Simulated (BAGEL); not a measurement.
# HF/3-21G (density fitting with qzvpp-jkfit) run of ScF3 (SMILES [F][Sc]([F])[F])

What is the energy change on altering one bond length of ScF3 at HF/3-21G (density fitting with qzvpp-jkfit)? 

The results are computed with BAGEL 1.2.2.

2 further runs of the same task are left out: 1 that didn't finish, 1 set aside as unsound or not needed.

## (1) Starting point

ScF3 has 4 atoms, charge 0, and is taken as a singlet. SMILES: `[F][Sc]([F])[F]`. The shape is that of a PBE0-D4/def2-TZVP optimisation.

Bond lengths: F1–Sc2 1.838 Å, Sc2–F3 1.838 Å, Sc2–F4 1.838 Å. Angles: F1–Sc2–F3 120.0°, F1–Sc2–F4 120.0°, F3–Sc2–F4 120.0°.

## (2) The energy at HF/3-21G (density fitting with qzvpp-jkfit)

The input, calc.json:

```json
{ "bagel" : [

{
  "title" : "molecule",
  "basis" : "3-21g.json",
  "df_basis" : "qzvpp-jkfit",
  "angstrom" : true,
  "geometry" : [
    { "atom" : "F", "xyz" : [       0.863200,       0.327000,       1.588200 ] },
    { "atom" : "Sc", "xyz" : [       0.014000,      -0.014900,      -0.005100 ] },
    { "atom" : "F", "xyz" : [      -0.169100,      -1.745500,      -0.595100 ] },
    { "atom" : "F", "xyz" : [      -0.652500,       1.373000,      -1.008300 ] }
  ]
},

{
  "title" : "hf"
},

{
  "title" : "print",
  "file" : "orbitals.molden",
  "orbitals" : true
}

]}
```

The basis set 3-21G is read from a file made from the Basis Set Exchange's data (not shown).

Launch:

```console
$ BAGEL_NUM_THREADS=1 BAGEL calc.json > calc.out
```

Log:

```text
* using 1 threads per process

  ===============================================================
  ===============================================================

  *** Geometry ***

  { "atom" : "F", "xyz" : [      1.631212,      0.617940,      3.001263 ] },
  { "atom" : "Sc", "xyz" : [      0.026456,     -0.028157,     -0.009638 ] },
  { "atom" : "F", "xyz" : [     -0.319553,     -3.298517,     -1.124576 ] },
  { "atom" : "F", "xyz" : [     -1.233046,      2.594594,     -1.905411 ] },

  Number of auxiliary basis functions:      495

  Since a DF basis is specified, we compute 2- and 3-index integrals:
    o Being stored without compression. Storage requirement is 0.012 GB

  Number of basis functions:       54
  Number of electrons      :       48

    * METHOD: MOLECULE                             0.15

  *** RHF ***

  === Nuclear Repulsion ===
   203.6832280645

      * DIIS with orbital gradients will be used.

  === RHF iteration (3-21g.json) ===
      0      -1052.68747871          0.03766468           0.04
      1      -1052.87162896          0.02831398           0.04
      2      -1053.01946447          0.00075379           0.04
      3      -1053.01973062          0.00020172           0.04
      4      -1053.01975230          0.00004352           0.04
      5      -1053.01975360          0.00000783           0.04
      6      -1053.01975365          0.00000182           0.04
      7      -1053.01975365          0.00000058           0.04
      8      -1053.01975365          0.00000022           0.04
      9      -1053.01975365          0.00000006           0.04
     10      -1053.01975365          0.00000002           0.04
     11      -1053.01975365          0.00000001           0.04
    * SCF iteration converged.

    * Permanent dipole moment:
           (   -0.000538,    -0.000850,     0.000101) a.u.

    * METHOD: HF                                   0.57

    * METHOD: PRINT                                0.01

  ===============================================================
```

It took 0.91 s on 1 thread of Arm Neoverse V2, shared host.

## (3) The distorted shape, same level

The input, calc.json:

```json
{ "bagel": [

{
  "title": "molecule",
  "basis": "3-21g.json",
  "df_basis": "qzvpp-jkfit",
  "angstrom": true,
  "geometry": [
    { "atom": "F", "xyz": [       1.287779,       0.497941,       2.384810 ] },
    { "atom": "Sc", "xyz": [       0.014000,      -0.014900,      -0.005100 ] },
    { "atom": "F", "xyz": [      -0.169100,      -1.745500,      -0.595100 ] },
    { "atom": "F", "xyz": [      -0.652500,       1.373000,      -1.008300 ] }
  ]
},

{ "title": "hf" },

{ "title": "print", "file": "orbitals.molden", "orbitals": true }

]}
```

The basis set 3-21G is read from a file made from the Basis Set Exchange's data (not shown).

Launch:

```console
$ BAGEL_NUM_THREADS=1 BAGEL calc.json > calc.out
```

Log:

```text
* using 1 threads per process

  ===============================================================
  ===============================================================

  *** Geometry ***

  { "atom" : "F", "xyz" : [      2.433550,      0.940972,      4.506638 ] },
  { "atom" : "Sc", "xyz" : [      0.026456,     -0.028157,     -0.009638 ] },
  { "atom" : "F", "xyz" : [     -0.319553,     -3.298517,     -1.124576 ] },
  { "atom" : "F", "xyz" : [     -1.233046,      2.594594,     -1.905411 ] },

  Number of auxiliary basis functions:      495

  Since a DF basis is specified, we compute 2- and 3-index integrals:
    o Being stored without compression. Storage requirement is 0.012 GB

  Number of basis functions:       54
  Number of electrons      :       48

    * METHOD: MOLECULE                             0.15

  *** RHF ***

  === Nuclear Repulsion ===
   180.0125112545

      * DIIS with orbital gradients will be used.

  === RHF iteration (3-21g.json) ===
      0      -1052.48580939          0.03837438           0.04
      1      -1052.62046238          0.03558447           0.04
      2      -1052.87444636          0.00180838           0.03
      3      -1052.87617093          0.00093206           0.03
      4      -1052.87656579          0.00040046           0.04
      5      -1052.87672850          0.00013980           0.03
      6      -1052.87674778          0.00002187           0.03
      7      -1052.87674834          0.00000545           0.03
      8      -1052.87674836          0.00000237           0.03
      9      -1052.87674836          0.00000081           0.03
     10      -1052.87674836          0.00000025           0.03
     11      -1052.87674836          0.00000008           0.03
     12      -1052.87674836          0.00000004           0.03
     13      -1052.87674836          0.00000001           0.03
     14      -1052.87674836          0.00000001           0.03
    * SCF iteration converged.

    * Permanent dipole moment:
           (    0.801509,     0.322129,     1.504852) a.u.

    * METHOD: HF                                   0.62

    * METHOD: PRINT                                0.01

  ===============================================================
```

Wall time 0.95 s (1 thread of Arm Neoverse V2, shared host).

## (4) Outcome

At HF/3-21G (density fitting with qzvpp-jkfit):

| quantity | value |
| --- | --- |
| first shape: total energy | -1053.01975 Eh |
| first shape: dipole moment | 0.00 D |
| first shape: HOMO energy | -15.07 eV |
| first shape: LUMO energy | 0.70 eV |
| first shape: HOMO–LUMO gap | 15.77 eV |
| distorted shape: total energy | -1052.87675 Eh |
| distorted shape: dipole moment | 4.41 D |
| distorted shape: HOMO energy | -10.50 eV |
| distorted shape: LUMO energy | -0.29 eV |
| distorted shape: HOMO–LUMO gap | 10.21 eV |
| energy change with the F1–Sc2 bond stretched from 1.838 to 2.756 Å | 3.891 eV |

In words: With the F1–Sc2 bond stretched from 1.838 to 2.756 Å the energy rises by 3.89 eV (90 kcal/mol). The first shape isn't relaxed at this level, so the change isn't measured from a minimum. 
